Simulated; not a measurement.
# YScO3: the cost of one run

Computed with an electronic-structure code (DFT PBE, scalar-relativistic, plane waves, PAW, unless a step's input says otherwise).

## 1. The system as given

Symmetry: R-3m, No. 166, trigonal system. The conventional cell has a = 5.616 Å, b = 5.616 Å, c = 7.909 Å, α = 90.00°, β = 90.00°, γ = 120.00°. Y (site symmetry -3m) is surrounded by 6 O at 2.09 Å. Sc (site symmetry -3m) has 12 O at 2.81 to 3.09 Å as nearest neighbours. Around O (site symmetry 2/m) lie 2 Y at 2.09 Å and 2 Sc at 2.81 Å.

Structure file:

```xyz
5
Lattice="2.8079 1.6211 2.6365 -2.8079 1.6211 2.6365 0.0000 -3.2422 2.6365" Properties=species:S:1:pos:R:3 pbc="T T T"
Y     0.0000    0.0000    3.9547
Sc    0.0000    0.0000    0.0000
O     0.0000    1.6211    2.6365
O    -1.4039   -0.8106    2.6365
O     1.4039   -0.8106    2.6365
```

A structure generator made this guess: random cell by space group and Wyckoff sites (R-3m, No. 166). The dimensions are guesses.

## 2. Probe: one point on a coarse mesh

input.yaml reads:

```yaml
crystal:
  lattice:
    - [2.80785181, 1.621114, 2.63646778]
    - [-2.80785181, 1.621114, 2.63646778]
    - [0.0, -3.24222799, 2.63646778]
  atoms:
    - { symbol: "Y", position: [0.5, 0.5, 0.5] }
    - { symbol: Sc, position: [0.0, 0.0, 0.0] }
    - { symbol: O, position: [0.5, 0.5, 0.0] }
    - { symbol: O, position: [0.0, 0.5, 0.5] }
    - { symbol: O, position: [0.5, 0.0, 0.5] }
basis:
  ecutwfc: 420
kpoints:
  mp_grid: { grid: [6, 6, 6] }
hamiltonian:
  xc: pbe
scf:
  occupations: { method: gaussian, width: 0.1 }
  lower_state_search: "off"
output:
  forces: true
  stress: true
  eigenvalues: true
```

On the command line:

```sh
$ dft run input.yaml --threads 1 --pin off --max-ram 2560MiB --backend cpu --events-out ev --progress --plain --runs-dir out
```

What time and memory should one allow on 1 thread of AMD EPYC, shared host?

About 6 s, with a peak of 0.42 GiB.
